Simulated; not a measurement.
# MnCuO2: the cost of one run

Computed with an electronic-structure code (DFT PBE+U (U = 4 eV, J = 0.7 eV on Cu d, Mn d), plane waves, PAW, unless a step's input says otherwise).

A COD entry behind a cell of this session may itself be a prediction, so a difference from it is no test against experiment.

3 further runs of the same task are left out: 3 that didn't finish.

## Step 1: The starting structure

The structure is monoclinic, space group C2/m (No. 12). Conventional cell: a = 5.530 Å, b = 2.884 Å, c = 5.898 Å, α = 90.00°, β = 104.60°, γ = 90.00°. Around Mn (site symmetry 2/m) lie 6 O at 1.79 to 2.24 Å. Cu (site symmetry 2/m) has 2 O at 2.04 Å as nearest neighbours. Around O (site symmetry m) lie 3 Mn at 1.79 to 2.24 Å and 1 Cu at 2.04 Å.

Structure file:

```
Mn Cu O
1.0
     2.76500   -1.44200    0.00000
     1.27829    1.44200    5.70755
    -2.97342    0.00000   11.41510
Mn Cu O
2 2 4
Direct
  0.00000 0.00000 0.00000
  0.00000 0.00000 0.50000
  0.50000 0.50000 0.00000
  0.50000 0.50000 0.50000
  0.41600 0.41600 0.86350
  0.58400 0.58400 0.13650
  0.41600 0.41600 0.36350
  0.58400 0.58400 0.63650
```

An earlier series on this cell reached its lowest free state from «ferromagnetic start, free, symmetry kept, no search», perhaps among other starts.

## Step 2: Site moments held (series factor 1.05; the input gives the size)

Input file input.yaml:

```yaml
crystal:
  lattice:
    - [2.76500025, -1.44200013, 0.0]
    - [1.27829012, 1.44200013, 5.70755052]
    - [-2.97342026, 0.0, 11.41510104]
  atoms:
    - { symbol: Mn, position: [0.0, 0.0, 0.0], spin: 3.2 }
    - { symbol: Cu, position: [0.5, 0.5, 0.0], spin: 1.05 }
    - { symbol: O, position: [0.416, 0.416, 0.8635] }
    - { symbol: O, position: [0.584, 0.584, 0.1365] }
    - { symbol: Mn, position: [0.0, 0.0, 0.5], spin: 3.2 }
    - { symbol: Cu, position: [0.5, 0.5, 0.5], spin: 1.05 }
    - { symbol: O, position: [0.416, 0.416, 0.3635] }
    - { symbol: O, position: [0.584, 0.584, 0.6365] }
basis:
  ecutwfc: 420
  ecutrho_ratio: 4
kpoints:
  mp_grid: { grid: [7, 7, 4] }
hamiltonian:
  xc: pbe
  hubbard:
    sites:
      - { site: 0, l: d, u: 4.0, j: 0.7, starting_ns: [{ spin: up, occupation_matrix: s0up }, { spin: down, occupation_matrix: s0down }] }
      - { site: 1, l: d, u: 4.0, j: 0.7, starting_ns: [{ spin: up, occupation_matrix: s1up }, { spin: down, occupation_matrix: s1down }] }
      - { site: 4, l: d, u: 4.0, j: 0.7, starting_ns: [{ spin: up, occupation_matrix: s4up }, { spin: down, occupation_matrix: s4down }] }
      - { site: 5, l: d, u: 4.0, j: 0.7, starting_ns: [{ spin: up, occupation_matrix: s5up }, { spin: down, occupation_matrix: s5down }] }
    occupation_matrices:
      s0up:
        matrix:
          - [0.97, 0.0, 0.0, 0.0, 0.0]
          - [0.0, 0.97, 0.0, 0.0, 0.0]
          - [0.0, 0.0, 0.97, 0.0, 0.0]
          - [0.0, 0.0, 0.0, 0.97, 0.0]
          - [0.0, 0.0, 0.0, 0.0, 0.97]
      s0down:
        matrix:
          - [0.02, 0.0, 0.0, 0.0, 0.0]
          - [0.0, 0.02, 0.0, 0.0, 0.0]
          - [0.0, 0.0, 0.02, 0.0, 0.0]
          - [0.0, 0.0, 0.0, 0.02, 0.0]
          - [0.0, 0.0, 0.0, 0.0, 0.02]
      s1up:
        matrix:
          - [0.97, 0.0, 0.0, 0.0, 0.0]
          - [0.0, 0.97, 0.0, 0.0, 0.0]
          - [0.0, 0.0, 0.97, 0.0, 0.0]
          - [0.0, 0.0, 0.0, 0.97, 0.0]
          - [0.0, 0.0, 0.0, 0.0, 0.97]
      s1down:
        matrix:
          - [0.0211, -0.02945, 0.0, -0.0133, 0.0]
          - [-0.02945, 0.96909, 0.0, -0.00041, 0.0]
          - [0.0, 0.0, 0.97, 0.0, 0.0]
          - [-0.0133, -0.00041, 0.0, 0.96981, 0.0]
          - [0.0, 0.0, 0.0, 0.0, 0.97]
      s4up:
        matrix:
          - [0.97, 0.0, 0.0, 0.0, 0.0]
          - [0.0, 0.97, 0.0, 0.0, 0.0]
          - [0.0, 0.0, 0.97, 0.0, 0.0]
          - [0.0, 0.0, 0.0, 0.97, 0.0]
          - [0.0, 0.0, 0.0, 0.0, 0.97]
      s4down:
        matrix:
          - [0.02, 0.0, 0.0, 0.0, 0.0]
          - [0.0, 0.02, 0.0, 0.0, 0.0]
          - [0.0, 0.0, 0.02, 0.0, 0.0]
          - [0.0, 0.0, 0.0, 0.02, 0.0]
          - [0.0, 0.0, 0.0, 0.0, 0.02]
      s5up:
        matrix:
          - [0.97, 0.0, 0.0, 0.0, 0.0]
          - [0.0, 0.97, 0.0, 0.0, 0.0]
          - [0.0, 0.0, 0.97, 0.0, 0.0]
          - [0.0, 0.0, 0.0, 0.97, 0.0]
          - [0.0, 0.0, 0.0, 0.0, 0.97]
      s5down:
        matrix:
          - [0.0211, -0.02945, 0.0, -0.0133, 0.0]
          - [-0.02945, 0.96909, 0.0, -0.00041, 0.0]
          - [0.0, 0.0, 0.97, 0.0, 0.0]
          - [-0.0133, -0.00041, 0.0, 0.96981, 0.0]
          - [0.0, 0.0, 0.0, 0.0, 0.97]
    ns_hold: { iters: 8 }
scf:
  occupations: { method: gaussian, width: 0.05 }
  lower_state_search: "off"
  max_iter: 150
output:
  forces: true
  stress: true
  eigenvalues: true
  populations: true
  hubbard:
    sites:
      - { site: 0, l: d }
      - { site: 1, l: d }
      - { site: 4, l: d }
      - { site: 5, l: d }
magnetization:
  spin_polarized: true
  spin_locking: { lock_spins: true }
```

The typed matrices put 0.97 on the chosen orbitals and 0.02 on the others, and are held for 8 cycles. The lock stays on to the end, so the result is a constrained state.

Started as:

```sh
> dft run input.yaml --threads 4 --pin off --max-ram 6144MiB --backend cpu --events-out ev --progress --plain --runs-dir out
```

**Question.** How long does this run take on 4 threads of Arm Neoverse V2, shared host, and how much memory does it need?

About 75 s, with a peak of 1.2 GiB.
